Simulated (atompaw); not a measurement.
# P: generating and testing a PAW (atompaw) potential

Task: generate the file, and judge it by its logarithmic derivatives, its ghosts and its cutoff.

Program: atompaw 4.2.0.5. Reference atom: PBE, scalar-relativistic, spherical and spin-unpolarised. All values are calculated.

### 1 The atom and the settings

The settings as typed:

```
element                 : phosphorus (P, Z = 15)
type                    : PAW
frozen core             : [Ne]
valence charge          : 5
reference configuration : 3s2 3p3
partial waves           : 3s (bound): rc 1.80 bohr; 3s channel at 0.5 Ry: rc 1.80 bohr; 3p (bound): rc 1.80 bohr; 3p channel at 0.6 Ry: rc 1.80 bohr; 3d channel at 0.3 Ry: rc 1.40 bohr; 3d channel at 2.1 Ry: rc 1.40 bohr
local potential         : bessel scheme, radius 1.25 bohr
core correction         : smooth core density matched at 1.40 bohr
augmentation charge     : gaussian compensation charge, radius 1.60 bohr; PAW radius 1.80 bohr; waves and projectors: custom rrkj gramschmidtortho
```

### 2 Generating the potential

P.input

```
P 15
GGA-PBE scalarrelativistic loggrid 1500 logderivrange -3 5 201
3 3 0 0 0 0
3 1 3
0 0 0
c
c
v
c
v
2
1.80 1.60 1.25 1.40
y
0.5
n
y
0.6
n
y
0.3
y
2.1
n
custom rrkj gramschmidtortho gaussian
bessel
1.80
1.80
1.80
1.80
1.40
1.40
PWSCFOUT
UPFDX 0.0125d0 UPFXMIN -7.d0 UPFZMESH 15.d0
END
```

On the command line:

```console
$ atompaw < P.input > P.log
```

The output, the file P (summary file):

```text
 Completed calculations for P (AE)

 Exchange-correlation type: GGA, Perdew-Burke-Ernzerhof

 Radial integration grid is logarithmic 
 r0 =   5.3031253E-04 h =   7.9546880E-03   n =      1500 rmax =   8.0000000E+01

 Scalar relativistic calculation

 AEatom converged in  32 iterations
   nz     =  15.00
   delta  =       8.970348567620E-17

 All Electron Orbital energies:         
  n  l      occupancy      energy
  1  0      2.0000000E+00 -1.5318380E+02
  2  0      2.0000000E+00 -1.2788127E+01
  3  0      2.0000000E+00 -1.0267284E+00
  2  1      6.0000000E+00 -9.1500967E+00
  3  1      3.0000000E+00 -4.0474358E-01

 Total energy
   Total                    :     -683.80432759913162

 ---
 Completed calculations for P (SC)

 Exchange-correlation type: GGA, Perdew-Burke-Ernzerhof

 Radial integration grid is logarithmic 
 r0 =   5.3031253E-04 h =   7.9546880E-03   n =      1500 rmax =   8.0000000E+01

 Scalar relativistic calculation

 SCatom converged in   1 iterations
   nz     =  15.00
   delta  =       4.189078590474E-17

 Valence Electron Orbital energies:         
  n  l      occupancy      energy
   3  0      2.0000000E+00 -1.0267284E+00
   3  1      3.0000000E+00 -4.0474358E-01

 Total energy
   Total                    :     -683.80432760087933
   Valence                  :      -55.14064072563057

 PAW parameters: 
       lmax =            2
         rc =    1.8135920031393558     
        irc =         1024
   rc_shape =    1.6095458087946815     
    rc_vloc =    1.2576747230700704     
    rc_core =    1.4058957262889691     
   Vloc: truncated form - Vps(r)=A.sin(qr)/r for r<rc
   Projector type: RRKJ pseudization + Gram-Schmidt ortho.
   Gaussian compensation charge shape with gausstol =   1.0000E-04

 Number of basis functions     6
 No.   n  nodes  l      Energy         Cp coeff         Occ
  1    3    2    0   -0.1026728E+01  0.1000000E+01  0.2000000E+01
  2  999    3    0    0.5000000E+00  0.1366460E-01  0.0000000E+00
  3    3    1    1   -0.4047436E+00  0.1000000E+01  0.3000000E+01
  4  999    2    1    0.6000000E+00  0.1127245E-01  0.0000000E+00
  5  999    0    2    0.3000000E+00  0.1000000E+01  0.0000000E+00
  6  999    1    2    0.2100000E+01 -0.9007922E-02  0.0000000E+00

 Eigenvalues of overlap operator (in the basis of projectors):
    1        1.49100417E-01
    2        3.52895351E-01
    3        8.50877866E-01
    4        1.05504886E+00
    5        3.58352545E+00
    6        2.42104115E+01

 Orbital leakage outside PAW augmentation regions
   orb  is_core?  %out_of_sphere
   1 0    T          -0.00
   2 0    T           0.02
   3 0    F          48.92
   2 1    T           0.04
   3 1    F          67.00

 Summary of PAW energies
   Total valence energy     :    -55.14070530258707
   Smooth energy            :     26.88655380929555
   One center               :    -82.02725911188261
   Smooth kinetic           :      4.95636293584875
   Vloc energy              :      1.89678447334574
   Smooth exch-corr         :     -4.07767918978254
   One-center xc            :    -41.90698768332979

  Detected negative values for pseudo core + nhat
    which may cause trouble 
  Please try reducing rc_core and or adjusting compensation charge shape
```

Run time: 1.4 s. Hardware: 1 thread of Intel Xeon 6975P-C, shared host.

All-electron and pseudo partial waves u(r) = r·R(r), from the program's wave files:

| r (bohr) | 3s AE | 3s PS | 3p AE | 3p PS |
| --- | --- | --- | --- | --- |
| 0.069 | 0.1864 | 0.0614 | -0.0776 | 0.0035 |
| 0.138 | 0.0005 | 0.1223 | -0.1909 | 0.0140 |
| 0.208 | -0.2064 | 0.1833 | -0.2684 | 0.0315 |
| 0.277 | -0.3333 | 0.2422 | -0.2964 | 0.0550 |
| 0.346 | -0.3749 | 0.2994 | -0.2832 | 0.0840 |
| 0.415 | -0.3482 | 0.3547 | -0.2398 | 0.1178 |
| 0.485 | -0.2732 | 0.4083 | -0.1756 | 0.1560 |
| 0.554 | -0.1708 | 0.4586 | -0.1008 | 0.1967 |
| 0.623 | -0.0545 | 0.5059 | -0.0206 | 0.2393 |
| 0.692 | 0.0656 | 0.5502 | 0.0606 | 0.2830 |
| 0.762 | 0.1841 | 0.5916 | 0.1409 | 0.3273 |
| 0.831 | 0.2933 | 0.6290 | 0.2159 | 0.3702 |
| 0.900 | 0.3921 | 0.6628 | 0.2857 | 0.4116 |
| 0.969 | 0.4792 | 0.6928 | 0.3495 | 0.4507 |
| 1.038 | 0.5544 | 0.7191 | 0.4070 | 0.4873 |
| 1.108 | 0.6188 | 0.7420 | 0.4591 | 0.5212 |
| 1.177 | 0.6712 | 0.7607 | 0.5045 | 0.5514 |
| 1.246 | 0.7131 | 0.7756 | 0.5439 | 0.5782 |
| 1.315 | 0.7453 | 0.7869 | 0.5776 | 0.6016 |
| 1.385 | 0.7687 | 0.7946 | 0.6061 | 0.6219 |
| 1.454 | 0.7836 | 0.7986 | 0.6291 | 0.6388 |
| 1.523 | 0.7915 | 0.7992 | 0.6473 | 0.6526 |
| 1.592 | 0.7929 | 0.7963 | 0.6611 | 0.6636 |
| 1.662 | 0.7889 | 0.7900 | 0.6711 | 0.6719 |
| 1.731 | 0.7803 | 0.7805 | 0.6772 | 0.6773 |
| 1.800 | 0.7678 | 0.7678 | 0.6801 | 0.6801 |

### 3 Does it scatter like the atom?

Taken from the files of the generation run. The phase is arctan(r·u′/u) with u = r·R, unwrapped, with energies in Ry. A pole is an energy at which the radial function vanishes at the test radius. The pseudo phase is shifted by a multiple of π to meet the all-electron one at the reference energy. Levels narrower than the energy grid can be missing from the poles. The last column is the largest difference on the grid between −1 and +1 Ry.

| channel | radius (bohr) | reference (Ry) | poles AE | poles PS | window around the reference with phases within 0.05 rad (Ry) | largest difference near zero (rad) |
| --- | --- | --- | --- | --- | --- | --- |
| s | 1.81 | -1.03 | 2.27 | 2.27 | the whole range | 0.000 |
| p | 1.81 | -0.40 | 3.34 | 3.33 | the whole range | 0.000 |
| d | 1.81 | 0.30 | 4.04 | 4.04 | the whole range | 0.000 |

Phases (rad) along the scan:

| E (Ry) | s AE | s PS | p AE | p PS |
| --- | --- | --- | --- | --- |
| -3.00 | 1.031 | 1.031 | 1.166 | 1.166 |
| -2.52 | 0.900 | 0.900 | 1.110 | 1.109 |
| -2.04 | 0.669 | 0.669 | 1.028 | 1.028 |
| -1.56 | 0.235 | 0.235 | 0.900 | 0.900 |
| -1.08 | -0.404 | -0.404 | 0.678 | 0.678 |
| -0.60 | -0.902 | -0.902 | 0.269 | 0.269 |
| -0.12 | -1.173 | -1.173 | -0.344 | -0.344 |
| 0.36 | -1.324 | -1.324 | -0.853 | -0.853 |
| 0.84 | -1.418 | -1.418 | -1.140 | -1.140 |
| 1.32 | -1.483 | -1.483 | -1.300 | -1.300 |
| 1.80 | -1.532 | -1.532 | -1.401 | -1.401 |
| 2.28 | -1.571 | -1.572 | -1.470 | -1.470 |
| 2.76 | -1.605 | -1.605 | -1.522 | -1.522 |
| 3.24 | -1.635 | -1.636 | -1.563 | -1.564 |
| 3.72 | -1.663 | -1.665 | -1.598 | -1.600 |
| 4.20 | -1.691 | -1.695 | -1.630 | -1.632 |
| 4.68 | -1.720 | -1.727 | -1.660 | -1.663 |

### 4 Cutoff and ghost test in a Bessel basis

This step uses the generator's waves and projectors in a separate script. Basis: spherical Bessel functions vanishing at 20 bohr, q² up to the cutoff; potential fixed at the reference.

All-electron valence levels (Ry): 3s -1.0267, 3p -0.4047. The lowest levels of each channel (Ry) by cutoff; the last column sums, over occupied levels, occupation times the distance from the level at 400 Ry. A positive value at high cutoff is not a bound level.

| cutoff (Ry) | s #1 | p #1 | d #1 | f #1 | Σ f·Δε (mRy) |
| --- | --- | --- | --- | --- | --- |
| 8 | -1.0264 | -0.3910 | 0.0640 | 0.1141 | 42.2 |
| 10 | -1.0265 | -0.3984 | 0.0639 | 0.1141 | 19.7 |
| 12 | -1.0266 | -0.4018 | 0.0638 | 0.1141 | 9.3 |
| 15 | -1.0266 | -0.4038 | 0.0638 | 0.1141 | 3.3 |
| 18 | -1.0266 | -0.4043 | 0.0637 | 0.1141 | 1.6 |
| 21 | -1.0267 | -0.4046 | 0.0636 | 0.1141 | 0.7 |
| 25 | -1.0267 | -0.4047 | 0.0636 | 0.1141 | 0.3 |
| 30 | -1.0267 | -0.4047 | 0.0636 | 0.1141 | 0.2 |
| 400 | -1.0268 | -0.4048 | 0.0635 | 0.1141 | 0.0 |

The sum stays within 10 mRy from 12 Ry and within 1 mRy from 21 Ry. The sum leaves out empty levels, which can need more. Ghost test: no level below the all-electron spectrum of its channel (s, p, d, f tested).

### 5 Results

| quantity | value |
| --- | --- |
| cutoffs for 10 and 1 mRy, occupied levels | 12 Ry and 21 Ry |
| bound ghosts | none found |
| largest phase difference near zero energy, channels read | 0.000 rad |
| lowest eigenvalue of the overlap (Bessel basis) | 0.438 (s) |
| share of valence orbitals outside the PAW sphere | 3s 49 %, 3p 67 % |
| UPF file | not written |

The potential is soft on the atom at that tolerance: the looser tolerance needs 12 Ry. The slowest occupied level is 3p: taken alone it needs 15 Ry to come within 1 mRy, against 6 Ry or less for 3s. The Bessel-basis test finds no level below the valence levels. Near zero energy the phases of the channels with partial waves agree within 0.001 rad. The pseudo core plus compensation charge is negative at some radii, so no UPF file was written. These are tests on the free atom; a crystal test is still owed.
